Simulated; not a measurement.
# Pd3C: one candidate structure, part 3 of 3

Where does Pd3C go from the start given, A15 type (Pm-3n, No. 223)?

DFT PBE, scalar-relativistic, plane waves, PAW. The steps go on from the part before.

### Step 4. Relaxing cell and atoms

Input file input.yaml:

```yaml
crystal:
  lattice:
    - [4.8381486778, 0.0, 0.0]
    - [0.0, 4.8381486778, 0.0]
    - [0.0, 0.0, 4.8381486778]
  atoms:
    - { symbol: Pd, position: [0.0, 0.5, 0.25] }
    - { symbol: Pd, position: [0.0, 0.5, 0.75] }
    - { symbol: Pd, position: [0.25, 0.0, 0.5] }
    - { symbol: Pd, position: [0.75, 0.0, 0.5] }
    - { symbol: Pd, position: [0.5, 0.75, 0.0] }
    - { symbol: Pd, position: [0.5, 0.25, 0.0] }
    - { symbol: C, position: [0.0, 0.0, 0.0] }
    - { symbol: C, position: [0.5, 0.5, 0.5] }
basis:
  ecutwfc: 420
kpoints:
  mp_grid: { grid: [8, 8, 8] }
hamiltonian:
  xc: pbe
scf:
  occupations: { method: gaussian, width: 0.1 }
output:
  forces: true
  stress: true
  eigenvalues: true
relax:
  adjacent_minimum: "off"
  f_tol: 0.01
  max_steps: 80
  cell: { stress_tol: 0.05 }
```

The run is started by

```
$ dft run input.yaml --threads 1 --pin off --max-ram 2560MiB --backend cpu --events-out ev --progress --plain --runs-dir out
```

The log of the run:

```text
Warning: RAYON_NUM_THREADS=1 ignored (pool sized by the plan → 1); use --threads N
Engine: dft, x86_64-unknown-linux-gnu
Pseudopotentials: kind: paw
Pseudopotential: Pd, paw, valence charge 18, recommended cutoff 420 eV (normal), Pd.paw
Pseudopotential: C, paw, valence charge 4, recommended cutoff 420 eV (normal), C.paw
Functional definition: PBE
  parameter kappa = 0.804
  parameter beta = 0.06672455060314922
  exchange = pbe_x(kappa = kappa, mu = beta*pi^2/3)
  correlation = pbe_c(beta = beta)
Crystal: 8 atoms, lattice volume = 113.250 Å³
Basis set: ecut = 420 eV, 2205 PW (Γ), exchange–correlation on 72×72×72 points (8 copies of the dense FFT grid, shifted against one another)
Bands: 70, of which v1, the nominal top of the filled ones, is band 58 counted from 1 (57 counted from 0)
Symmetry: 48 space group operations
Space group: Pm-3n (ITA 223), of the structure as read, at distance tolerance 4.8e-5 Å
k-points: 35 of 512
Non-local potential: Pd, projectors of the file, l = 0: 2, l = 1: 2, l = 2: 2, l = 3: 1
Non-local potential: C, projectors of the file, l = 0: 2, l = 1: 2, l = 2: 1
PAW form: soft (Blöchl's): semilocal exchange-correlation on the pseudo side does not see the compensation charge
PAW one-centre angular grid: Pd, 590 points (default); XC on 64 Gauss nodes
PAW one-centre angular grid: C, 110 points (default); XC on 64 Gauss nodes
Initial density: superposition of atomic densities (neutral atoms: chi_scale 0, normalization atom), corrected by the library's trained network
Initial wavefunctions: pseudopotential atomic-orbital guess
Functional: x = pbe(κ = 0.804, μ = 0.2195149727645171), c = pbe(β = 0.06672455060314922)
SCF iter   1: F=—  HF=-42327.931859 eV  |F-HF|=—  |Δ(HF+E_count)|=         —  Δρ=1.03e-2  dr2=3.98e-2  ethr=1.77e-3  ⟨swp⟩=5.3  Hψ=8664  notcnv=0  defer=55
preconditioner: auto → Kerker (q_TF=auto, 2.739 Å⁻¹)  [metal: Δε(μ)=0.023 eV  Ē_g=6.867 eV  σ=0.100 eV  W_gap=0.13  n_scr=32 (ndim 8)  ℏωp=28.8 eV  f_vac=0.000  D(μ)=7.13/eV (n_scr^D=80)]
SCF iter   2: F=—  HF=-42327.927942 eV  |F-HF|=—  |Δ(HF+E_count)|=   3.92e-3  Δρ=5.31e-3  dr2=1.16e-2  ethr=3.43e-5  ⟨swp⟩=1.3  Hψ=2844  notcnv=0  defer=55
SCF iter   3: F=—  HF=-42327.926485 eV  |F-HF|=—  |Δ(HF+E_count)|=   1.46e-3  Δρ=3.82e-4  dr2=1.43e-4  ethr=9.96e-6  ⟨swp⟩=1.5  Hψ=2693  notcnv=0  defer=55
SCF iter   4: F=—  HF=-42327.926481 eV  |F-HF|=—  |Δ(HF+E_count)|=   4.53e-6  Δρ=1.06e-4  dr2=1.09e-5  ethr=1.23e-7  ⟨swp⟩=2.1  Hψ=3331  notcnv=0  defer=55
SCF iter   5: F=—  HF=-42327.926464 eV  |F-HF|=—  |Δ(HF+E_count)|=   1.63e-5  Δρ=3.13e-5  dr2=1.00e-6  ethr=9.42e-9  ⟨swp⟩=2.1  Hψ=3537  notcnv=0  defer=55
SCF iter   6: F=—  HF=-42327.926464 eV  |F-HF|=—  |Δ(HF+E_count)|=   2.28e-8  Δρ=8.77e-6  dr2=1.02e-7  ethr=8.62e-11  ⟨swp⟩=8.4  Hψ=9075  notcnv=0
SCF iter   7: F=-42327.926464 eV  HF=-42327.926464 eV  |F-HF|=1.10e-9  |Δ(HF+E_count)|=   2.53e-9  Δρ=1.19e-6  dr2=1.93e-9  ethr=8.62e-11  ⟨swp⟩=3.1  Hψ=6689  notcnv=0
SCF 1 converged in 7 iterations: F = -42327.926464 eV  dr2 = 1.93e-9
relax step   1: F+E_penalty+E_count = -42327.92646422 eV  Δ(F+E_penalty+E_count) = +0.000e0 eV  max|allowed force component| = 2.284e-17 eV/Å  Δτ_max = 0.0000 Å  P = -0.302 GPa  Ω = 113.250 Å³  (7 SCF iters, dr2 threshold 1.00e-7 eV, accepted)
Crystal: 8 atoms, lattice volume = 112.885 Å³
Initial density: handed on by an earlier stage of this run
Initial wavefunctions: those handed on with the density
iter 1 solved again at ethr=7.10e-7 eV; its pass at ethr=3.10e-3 eV (dr2=8.23e-4 eV) is discarded
SCF iter   1: F=—  HF=-42327.927056 eV  |F-HF|=—  |Δ(HF+E_count)|=         —  Δρ=6.44e-4  dr2=9.09e-4  ethr=7.10e-7  ⟨swp⟩=3.0  Hψ=9651  notcnv=0
preconditioner: auto → Kerker (q_TF=auto, 2.741 Å⁻¹)  [metal: Δε(μ)=0.010 eV  Ē_g=6.899 eV  σ=0.100 eV  W_gap=0.06  n_scr=32 (ndim 8)  ℏωp=28.8 eV  f_vac=0.000  D(μ)=7.28/eV (n_scr^D=80)]
SCF iter   2: F=—  HF=-42327.926966 eV  |F-HF|=—  |Δ(HF+E_count)|=   9.01e-5  Δρ=3.47e-4  dr2=2.81e-4  ethr=7.10e-7  ⟨swp⟩=1.0  Hψ=2450  notcnv=0
SCF iter   3: F=—  HF=-42327.926922 eV  |F-HF|=—  |Δ(HF+E_count)|=   4.37e-5  Δρ=4.18e-5  dr2=3.22e-6  ethr=2.43e-7  ⟨swp⟩=1.0  Hψ=2451  notcnv=0
SCF iter   4: F=—  HF=-42327.926912 eV  |F-HF|=—  |Δ(HF+E_count)|=   9.92e-6  Δρ=1.39e-5  dr2=1.42e-7  ethr=2.77e-9  ⟨swp⟩=2.1  Hψ=3044  notcnv=0
iter 5 did not close the SCF: its close was put off for the readings that it lacked (scf_convergence_deferred on its scf_iter line)
SCF iter   5: F=-42327.926912 eV  HF=-42327.926912 eV  |F-HF|=1.51e-9  |Δ(HF+E_count)|=   2.23e-8  Δρ=2.41e-6  dr2=6.58e-9  ethr=1.22e-10  ⟨swp⟩=2.1  Hψ=3584  notcnv=0
SCF iter   6: F=-42327.926912 eV  HF=-42327.926912 eV  |F-HF|=2.91e-11  |Δ(HF+E_count)|=    0.00e0  Δρ=5.82e-7  dr2=2.93e-10  ethr=5.68e-12  ⟨swp⟩=1.1  Hψ=6067  notcnv=0
SCF 2 converged in 6 iterations: F = -42327.926912 eV  dr2 = 2.93e-10
relax step   2: F+E_penalty+E_count = -42327.92691195 eV  Δ(F+E_penalty+E_count) = -4.477e-4 eV  max|allowed force component| = 1.778e-17 eV/Å  Δτ_max = 0.0000 Å  P = +0.190 GPa  Ω = 112.885 Å³  energy of the carried Pulay correction = +3.180e-4 eV  (6 SCF iters, dr2 threshold 2.28e-7 eV, accepted)
Crystal: 8 atoms, lattice volume = 113.026 Å³
iter 1 solved again at ethr=1.05e-7 eV; its pass at ethr=3.10e-3 eV (dr2=1.22e-4 eV) is discarded
SCF iter   1: F=—  HF=-42327.926908 eV  |F-HF|=—  |Δ(HF+E_count)|=         —  Δρ=2.50e-4  dr2=1.37e-4  ethr=1.05e-7  ⟨swp⟩=3.0  Hψ=9652  notcnv=0
preconditioner: auto → Kerker (q_TF=auto, 2.740 Å⁻¹)  [metal: Δε(μ)=0.006 eV  Ē_g=6.895 eV  σ=0.100 eV  W_gap=0.04  n_scr=32 (ndim 8)  ℏωp=28.8 eV  f_vac=0.000  D(μ)=7.33/eV (n_scr^D=80)]
SCF iter   2: F=—  HF=-42327.926901 eV  |F-HF|=—  |Δ(HF+E_count)|=   7.11e-6  Δρ=1.35e-4  dr2=4.23e-5  ethr=1.05e-7  ⟨swp⟩=1.0  Hψ=2450  notcnv=0
SCF iter   3: F=—  HF=-42327.926872 eV  |F-HF|=—  |Δ(HF+E_count)|=   2.89e-5  Δρ=1.63e-5  dr2=4.69e-7  ethr=3.64e-8  ⟨swp⟩=1.0  Hψ=2451  notcnv=0
iter 4 did not close the SCF: its close was put off for the readings that it lacked (scf_convergence_deferred on its scf_iter line)
SCF iter   4: F=-42327.926872 eV  HF=-42327.926872 eV  |F-HF|=6.10e-9  |Δ(HF+E_count)|=   3.95e-8  Δρ=5.57e-6  dr2=2.23e-8  ethr=4.04e-10  ⟨swp⟩=1.8  Hψ=2673  notcnv=0
iter 5 did not close the SCF: its close was put off for the readings that it lacked (scf_convergence_deferred on its scf_iter line)
SCF iter   5: F=-42327.926872 eV  HF=-42327.926872 eV  |F-HF|=2.84e-10  |Δ(HF+E_count)|=   2.90e-9  Δρ=9.49e-7  dr2=1.05e-9  ethr=1.92e-11  ⟨swp⟩=2.1  Hψ=3667  notcnv=0
SCF iter   6: F=-42327.926872 eV  HF=-42327.926872 eV  |F-HF|=7.28e-12  |Δ(HF+E_count)|=  7.28e-12  Δρ=2.23e-7  dr2=4.28e-11  ethr=1.00e-12  ⟨swp⟩=1.0  Hψ=6087  notcnv=0
SCF 3 converged in 6 iterations: F = -42327.926872 eV  dr2 = 4.28e-11
relax step   3: F+E_penalty+E_count = -42327.92687195 eV  Δ(F+E_penalty+E_count) = +4.000e-5 eV  max|allowed force component| = 5.117e-17 eV/Å  Δτ_max = 0.0000 Å  P = -0.001 GPa  Ω = 113.026 Å³  energy of the carried Pulay correction = +1.955e-4 eV  (6 SCF iters, dr2 threshold 8.98e-8 eV, accepted)
Initial wavefunctions: pseudopotential atomic-orbital guess (no wavefunctions were taken with the density)
iter 1 solved again at ethr=1.51e-8 eV; its pass at ethr=3.10e-3 eV (dr2=1.75e-5 eV) is discarded
SCF iter   1: F=—  HF=-42327.926654 eV  |F-HF|=—  |Δ(HF+E_count)|=         —  Δρ=8.21e-6  dr2=1.86e-8  ethr=1.51e-8  ⟨swp⟩=3.3  Hψ=14705  notcnv=0
preconditioner: auto → Kerker (q_TF=auto, 2.740 Å⁻¹)  [metal: Δε(μ)=0.007 eV  Ē_g=6.894 eV  σ=0.100 eV  W_gap=0.04  n_scr=32 (ndim 8)  ℏωp=28.8 eV  f_vac=0.000  D(μ)=7.32/eV (n_scr^D=80)]
SCF iter   2: F=—  HF=-42327.926637 eV  |F-HF|=—  |Δ(HF+E_count)|=   1.78e-5  Δρ=4.14e-6  dr2=3.58e-9  ethr=1.60e-11  ⟨swp⟩=2.1  Hψ=4470  notcnv=0
SCF iter   3: F=—  HF=-42327.926637 eV  |F-HF|=—  |Δ(HF+E_count)|=   4.06e-9  Δρ=1.07e-6  dr2=2.23e-10  ethr=3.08e-12  ⟨swp⟩=2.0  Hψ=3487  notcnv=0
iter 4 did not close the SCF: its close was put off for the readings that it lacked (scf_convergence_deferred on its scf_iter line)
SCF iter   4: F=-42327.926637 eV  HF=-42327.926637 eV  |F-HF|=1.46e-11  |Δ(HF+E_count)|=  3.49e-10  Δρ=1.05e-7  dr2=2.90e-12  ethr=1.00e-12  ⟨swp⟩=2.0  Hψ=2517  notcnv=0
iter 5 did not close the SCF: its close was put off for the readings that it lacked (scf_convergence_deferred on its scf_iter line)
SCF iter   5: F=-42327.926637 eV  HF=-42327.926637 eV  |F-HF|=0.00e0  |Δ(HF+E_count)|=    0.00e0  Δρ=1.68e-8  dr2=1.39e-13  ethr=1.00e-12  ⟨swp⟩=1.0  Hψ=2450  notcnv=0
iter 6 did not close the SCF: its close was put off for the readings that it lacked (scf_convergence_deferred on its scf_iter line)
SCF iter   6: F=-42327.926637 eV  HF=-42327.926637 eV  |F-HF|=1.46e-11  |Δ(HF+E_count)|=  1.46e-11  Δρ=2.88e-9  dr2=1.05e-14  ethr=1.00e-12  ⟨swp⟩=1.0  Hψ=2450  notcnv=0
iter 7 did not close the SCF: its close was put off for the readings that it lacked (scf_convergence_deferred on its scf_iter line)
SCF iter   7: F=-42327.926637 eV  HF=-42327.926637 eV  |F-HF|=1.46e-11  |Δ(HF+E_count)|=  1.46e-11  Δρ=5.18e-10  dr2=4.29e-16  ethr=1.00e-12  ⟨swp⟩=1.0  Hψ=2450  notcnv=0
SCF iter   8: F=-42327.926637 eV  HF=-42327.926637 eV  |F-HF|=7.28e-12  |Δ(HF+E_count)|=  7.28e-12  Δρ=8.51e-11  dr2=3.79e-18  ethr=1.00e-12  ⟨swp⟩=1.0  Hψ=5040  notcnv=0
SCF 4 converged in 8 iterations: F = -42327.926637 eV  dr2 = 3.79e-18
relax step   4: F+E_penalty+E_count = -42327.92663660 eV  Δ(F+E_penalty+E_count) = +2.353e-4 eV  max|allowed force component| = 4.655e-17 eV/Å  Δτ_max = 0.0000 Å  P = -0.000 GPa  Ω = 113.026 Å³  stress off target by 9.72e-5 GPa  SCF on the basis re-selected at this cell (its energy is not comparable with the rows above)  (8 SCF iters)
basis re-selected at this cell: Δ(F+E_penalty+E_count) = +2.353e-4 eV, ΔP = +0.001 GPa vs the last step (what re-selecting the basis moved, of the pressure what is left beyond the Pulay correction that the steps carried, after the strain that the cell walked since its last selection, with what the two solves' SCF thresholds leave and, on support functions, any second-order correction that the steps lacked; it is no measure of the basis error at this ecutwfc). This SCF's stress stands 9.72e-5 GPa from its target on what of the cell is left free (relax.cell.stress_tol is 5.00e-2 GPa) and its largest allowed force component is 4.65e-17 eV/Å (relax.f_tol is 1.00e-2 eV/Å): within both
SCF converged after 8 iterations
Free energy (F): -42327.926637 eV
Harris-Foulkes:  -42327.926637 eV  (|F-HF|=7.28e-12)
Internal energy: -42327.890024 eV  (E = F + TS)
E sigma→0 (E₀):  -42327.908330 eV
Entropy (-TS):   -0.036612 eV (-4.577 meV/atom)
Fermi energy:    16.455970 eV
--- Per-component energies (eV) ---
  E_band       = -1092.686485
  E_kinetic    = 3231.461138
  E_local      = -12489.483901  (includes V_loc(G=0)·N_el)
  E_nonlocal   = 1365.974404
  E_hartree    = 5082.557956
  E_xc         = -1098.246778
  E_vxc        = -1375.569592  (∫ρ·V_xc dr)
  E_paw        = -22699.959371  (= ΣΔE_a)
  E_vpaw       = -1990.185664  (= ΣTr[D̂ρ^β])
  E_aug_tail   = 0.001216  (compensation charges beyond the density's cutoff)
  E_ewald      = -15720.194689
  E_smearing   = -0.036612  (= −TS)
  E_closure    = 0.000000  (closes the sum)
  Σ components = -42327.926637   (vs F -42327.926637, Δ=0.00e0)
--- Forces (eV/Å), atoms counted from 1 ---
  atom   1  Pd    -0.00000000     0.00000000    -0.00000000
  atom   2  Pd     0.00000000    -0.00000000     0.00000000
  atom   3  Pd    -0.00000000    -0.00000000     0.00000000
  atom   4  Pd     0.00000000     0.00000000    -0.00000000
  atom   5  Pd     0.00000000     0.00000000    -0.00000000
  atom   6  Pd    -0.00000000     0.00000000     0.00000000
  atom   7  C     -0.00000000     0.00000000    -0.00000000
  atom   8  C      0.00000000     0.00000000     0.00000000
  max |Σ_I F_I| component: 1.39e-17 eV/Å
--- Stress (GPa, compression-positive) ---
       -0.000097       0.000000       0.000000
        0.000000      -0.000097       0.000000
        0.000000       0.000000      -0.000097
  P = ⅓ Tr σ = -0.0001 GPa (-0.001 kbar)
--- Band table (eV; the first three rows and the last of 35) ---
  k-point 0: bands = ["-67.6275", "-67.6079", "-67.6079", "-67.5182", "-67.5182", "-67.5182", "-33.9121", "-33.9121", "-33.8605", "-33.3314", "-33.3314", "-33.3314", "-33.2093", "-33.2093", "-33.2093", "-33.2011", "-33.2011", "-33.2011", "-33.1665", "-33.1665", "-33.1665", "-33.0968", "-33.0968", "-33.0968", "5.8275", "6.7896", "11.2642", "11.2642", "11.3683", "11.4885", "11.4885", "11.4885", "11.9388", "11.9388", "11.9388", "13.0720", "13.4094", "13.4094", "13.4094", "13.7350", "13.7350", "13.7350", "13.8426", "13.8426", "15.1143", "15.2416", "15.2416", "15.2416", "15.6509", "15.7933", "15.7933", "16.0667", "16.0667", "16.0667", "16.0772", "16.0772", "16.0772", "17.5222", "17.5222", "17.5222", "18.0090", "18.0090", "18.0090", "18.7942", "18.7942", "23.8425", "23.8425", "23.8425", "25.0628", "25.0628"]
  k-point 1: bands = ["-67.6259", "-67.6085", "-67.6054", "-67.5218", "-67.5182", "-67.5182", "-33.9111", "-33.8974", "-33.8475", "-33.3303", "-33.3303", "-33.3264", "-33.2164", "-33.2164", "-33.2142", "-33.1998", "-33.1933", "-33.1933", "-33.1683", "-33.1683", "-33.1678", "-33.1277", "-33.0969", "-33.0969", "5.8871", "6.7754", "11.2135", "11.2423", "11.4788", "11.5295", "11.5295", "11.6107", "11.9087", "11.9849", "11.9849", "13.1046", "13.1068", "13.2413", "13.2413", "13.7291", "13.8892", "13.8892", "13.8950", "13.9030", "15.1266", "15.2266", "15.2266", "15.3138", "15.6901", "15.6937", "15.7242", "16.0382", "16.0382", "16.0483", "16.0483", "16.1172", "16.1493", "17.1620", "17.4740", "17.4740", "17.6679", "17.9957", "17.9957", "19.1875", "19.2081", "23.3440", "23.6349", "23.6349", "24.5055", "25.2213"]
  k-point 2: bands = ["-67.6224", "-67.6100", "-67.5972", "-67.5322", "-67.5182", "-67.5182", "-33.9081", "-33.8886", "-33.7766", "-33.3277", "-33.3277", "-33.3123", "-33.2336", "-33.2234", "-33.2234", "-33.2097", "-33.1961", "-33.1847", "-33.1847", "-33.1722", "-33.1722", "-33.1716", "-33.0972", "-33.0972", "6.0495", "6.7289", "10.9796", "11.1570", "11.6416", "11.6416", "11.8676", "11.9537", "11.9818", "12.0819", "12.0819", "12.5788", "13.0767", "13.0767", "13.2053", "13.7010", "13.9248", "13.9523", "13.9646", "13.9646", "14.8841", "15.2155", "15.2155", "15.5261", "15.5881", "15.5932", "15.6739", "15.9547", "15.9547", "16.0663", "16.0663", "16.1995", "16.2420", "16.4572", "17.3035", "17.3035", "17.5493", "17.9807", "17.9807", "19.7094", "19.8700", "22.2635", "23.2148", "23.2148", "23.9469", "25.3895"]
  k-point 34: bands = ["-67.5665", "-67.5665", "-67.5665", "-67.5665", "-67.5665", "-67.5665", "-33.5076", "-33.5076", "-33.5076", "-33.5076", "-33.5076", "-33.5076", "-33.2971", "-33.2971", "-33.2226", "-33.2226", "-33.2226", "-33.2226", "-33.2226", "-33.2226", "-33.1917", "-33.1917", "-33.1917", "-33.1917", "6.8026", "6.8026", "12.2372", "12.2372", "12.2372", "12.2372", "12.2372", "12.2372", "12.9614", "12.9614", "12.9614", "12.9614", "12.9614", "12.9614", "13.6854", "13.6854", "13.6854", "13.6854", "13.6854", "13.6854", "13.9081", "13.9081", "13.9081", "13.9081", "15.2766", "15.2766", "15.2766", "15.2766", "15.2766", "15.2766", "15.4459", "15.4459", "16.1331", "16.1331", "16.1331", "16.1331", "16.1331", "16.1331", "21.6696", "21.6696", "21.6696", "21.6696", "21.6696", "21.6696", "22.9310", "22.9310"]
--- Relaxed structure (3 steps of the walk, 3 accepted, 1 SCFs on fresh bases) ---
  F+E_penalty+E_count = -42327.92663660 eV   max|allowed force component| = 4.655e-17 eV/Å   (the final SCF, on the basis selected at the relaxed cell)
  cell:  # Å, volume = 113.0257 Å³
    - [4.8349548421066375, -5.416677968589101e-35, 1.6049416203226965e-35]
    - [-5.416677968589101e-35, 4.8349548421066375, 4.012354050806741e-36]
    - [1.6049416203226965e-35, 4.012354050806741e-36, 4.8349548421066375]
  atoms:
    - { symbol: Pd, position: [1.4448239478387598e-35, 0.5, 0.25] }
    - { symbol: Pd, position: [1.5899542457382582e-35, 0.5, 0.7500000000000001] }
    - { symbol: Pd, position: [0.25, 5.643236137074258e-35, 0.5] }
    - { symbol: Pd, position: [0.7500000000000001, -9.91291766902826e-36, 0.5] }
    - { symbol: Pd, position: [0.5, 0.7500000000000001, 2.999791425333389e-36] }
    - { symbol: Pd, position: [0.5, 0.25, -3.6930477590497384e-37] }
    - { symbol: C, position: [2.630486649428414e-36, -5.66267323054294e-36, 4.60011212092161e-37] }
    - { symbol: C, position: [0.5, 0.5, 0.5] }
```

It took 32 s on 1 thread of Intel Xeon 6975P-C (Granite Rapids), shared host; peak memory 0.56 GiB.

Relaxation path:

```
step  energy from step 1 (eV/cell)  largest force component (eV/Å)  pressure (GPa)  volume (Å³)
   1                        0.0000                          0.0000           -0.30       113.25
   2                       -0.0004                          0.0000            0.19       112.89
   3                       -0.0004                          0.0000            0.00       113.03
   4                       -0.0002                          0.0000            0.00       113.03
```

Step 1 is the start. Step 4 repeats the geometry before it on a plane-wave basis chosen anew for that cell, so its energy need not be comparable with the rows above.

|  | before | after | change |
| --- | --- | --- | --- |
| a (Å) | 4.838 | 4.835 | -0.1 % |
| b (Å) | 4.838 | 4.835 | -0.1 % |
| c (Å) | 4.838 | 4.835 | -0.1 % |
| volume (Å³/atom) | 14.16 | 14.13 | -0.2 % |
| shortest distance (Å) | 2.419 | 2.417 | -0.1 % |
| space group (0.01 Å) | Pm-3n | Pm-3n | same |

The run keeps the 48 symmetry operations of the start, so it could not have lowered the symmetry.

### Step 5. Changed: ecutwfc 33.1 Ry, basis.precision f64, xc pbesol, eigensolver.kind davidson

Input file input.yaml:

```yaml
crystal:
  lattice:
    - [4.8349548421, 0.0, 0.0]
    - [0.0, 4.8349548421, 0.0]
    - [0.0, 0.0, 4.8349548421]
  atoms:
    - { symbol: Pd, position: [0.0, 0.5, 0.25] }
    - { symbol: Pd, position: [0.0, 0.5, 0.75] }
    - { symbol: Pd, position: [0.25, 0.0, 0.5] }
    - { symbol: Pd, position: [0.75, 0.0, 0.5] }
    - { symbol: Pd, position: [0.5, 0.75, 0.0] }
    - { symbol: Pd, position: [0.5, 0.25, 0.0] }
    - { symbol: C, position: [0.0, 0.0, 0.0] }
    - { symbol: C, position: [0.5, 0.5, 0.5] }
basis:
  ecutwfc: "33.1 Ry"
  precision: f64
kpoints:
  mp_grid: { grid: [8, 8, 8] }
hamiltonian:
  xc: pbesol
scf:
  occupations: { method: gaussian, width: 0.1 }
  eigensolver: { kind: davidson }
output:
  forces: true
  eigenvalues: true
  stress: true
```

The run is started by

```
$ dft run input.yaml --threads 1 --pin off --max-ram 2560MiB --backend cpu --events-out ev --progress --plain --runs-dir out
```

The log of the run, shortened:

```text
Warning: RAYON_NUM_THREADS=1 ignored (pool sized by the plan → 1); use --threads N
[...]
[... 3 set-up lines as earlier in the session ...]
Functional definition: PBEsol
[...]
Crystal: 8 atoms, lattice volume = 113.026 Å³
[...]
  atom   5  Pd    -0.00000000    -0.00000000     0.00000000
  atom   6  Pd     0.00000000     0.00000000     0.00000000
  atom   7  C      0.00000000     0.00000000     0.00000000
  atom   8  C      0.00000000     0.00000000     0.00000000
[...]
--- Stress (GPa, compression-positive) ---
       -8.103663       0.000000       0.000000
        0.000000      -8.103663       0.000000
        0.000000      -0.000000      -8.103663
  P = ⅓ Tr σ = -8.1037 GPa (-81.037 kbar)
--- Band table (eV; the first three rows and the last of 35) ---
[...]
```

It took 12 s on 1 thread of Intel Xeon 6975P-C (Granite Rapids), shared host; peak memory 0.54 GiB.

| run | ending | energy change | pressure (GPa) | gap (eV) | force (eV/Å) | cycles | time |
| --- | --- | --- | --- | --- | --- | --- | --- |
| step 4 | converged | - | 0.0 | 0.00 | 0.00 | - | 32 s |
| variant | converged | not comparable | -8.1 | 0.00 | 0.00 | 7 | 12 s |

Total energies don't compare across a change of functional; the pressure goes from 0.0 to -8.1 GPa. The cutoff changed too.

### Step 6. Results

The summary covers parts 1 to 3. Changes of volume or cell count from the first structure of part 1.

Formation energies count from the elements, computed with the same settings in runs not shown here.

```
                          quantity                                                                      value
                              cell  a = 4.835 Å, b = 4.835 Å, c = 4.835 Å, α = 90.00°, β = 90.00°, γ = 90.00°
                       space group                                                            Pm-3n (No. 223)
                            volume                                                              14.13 Å³/atom
                   gap on the mesh                                                               none (metal)
formation energy from the elements                                                             +1.386 eV/atom
```

The space group stayed Pm-3n, and from the first guess the volume went from 13.04 to 14.13 Å³/atom. The formation energy of +1.39 eV/atom is positive, so the elements lie lower than this structure; another structure of the compound can lie lower.
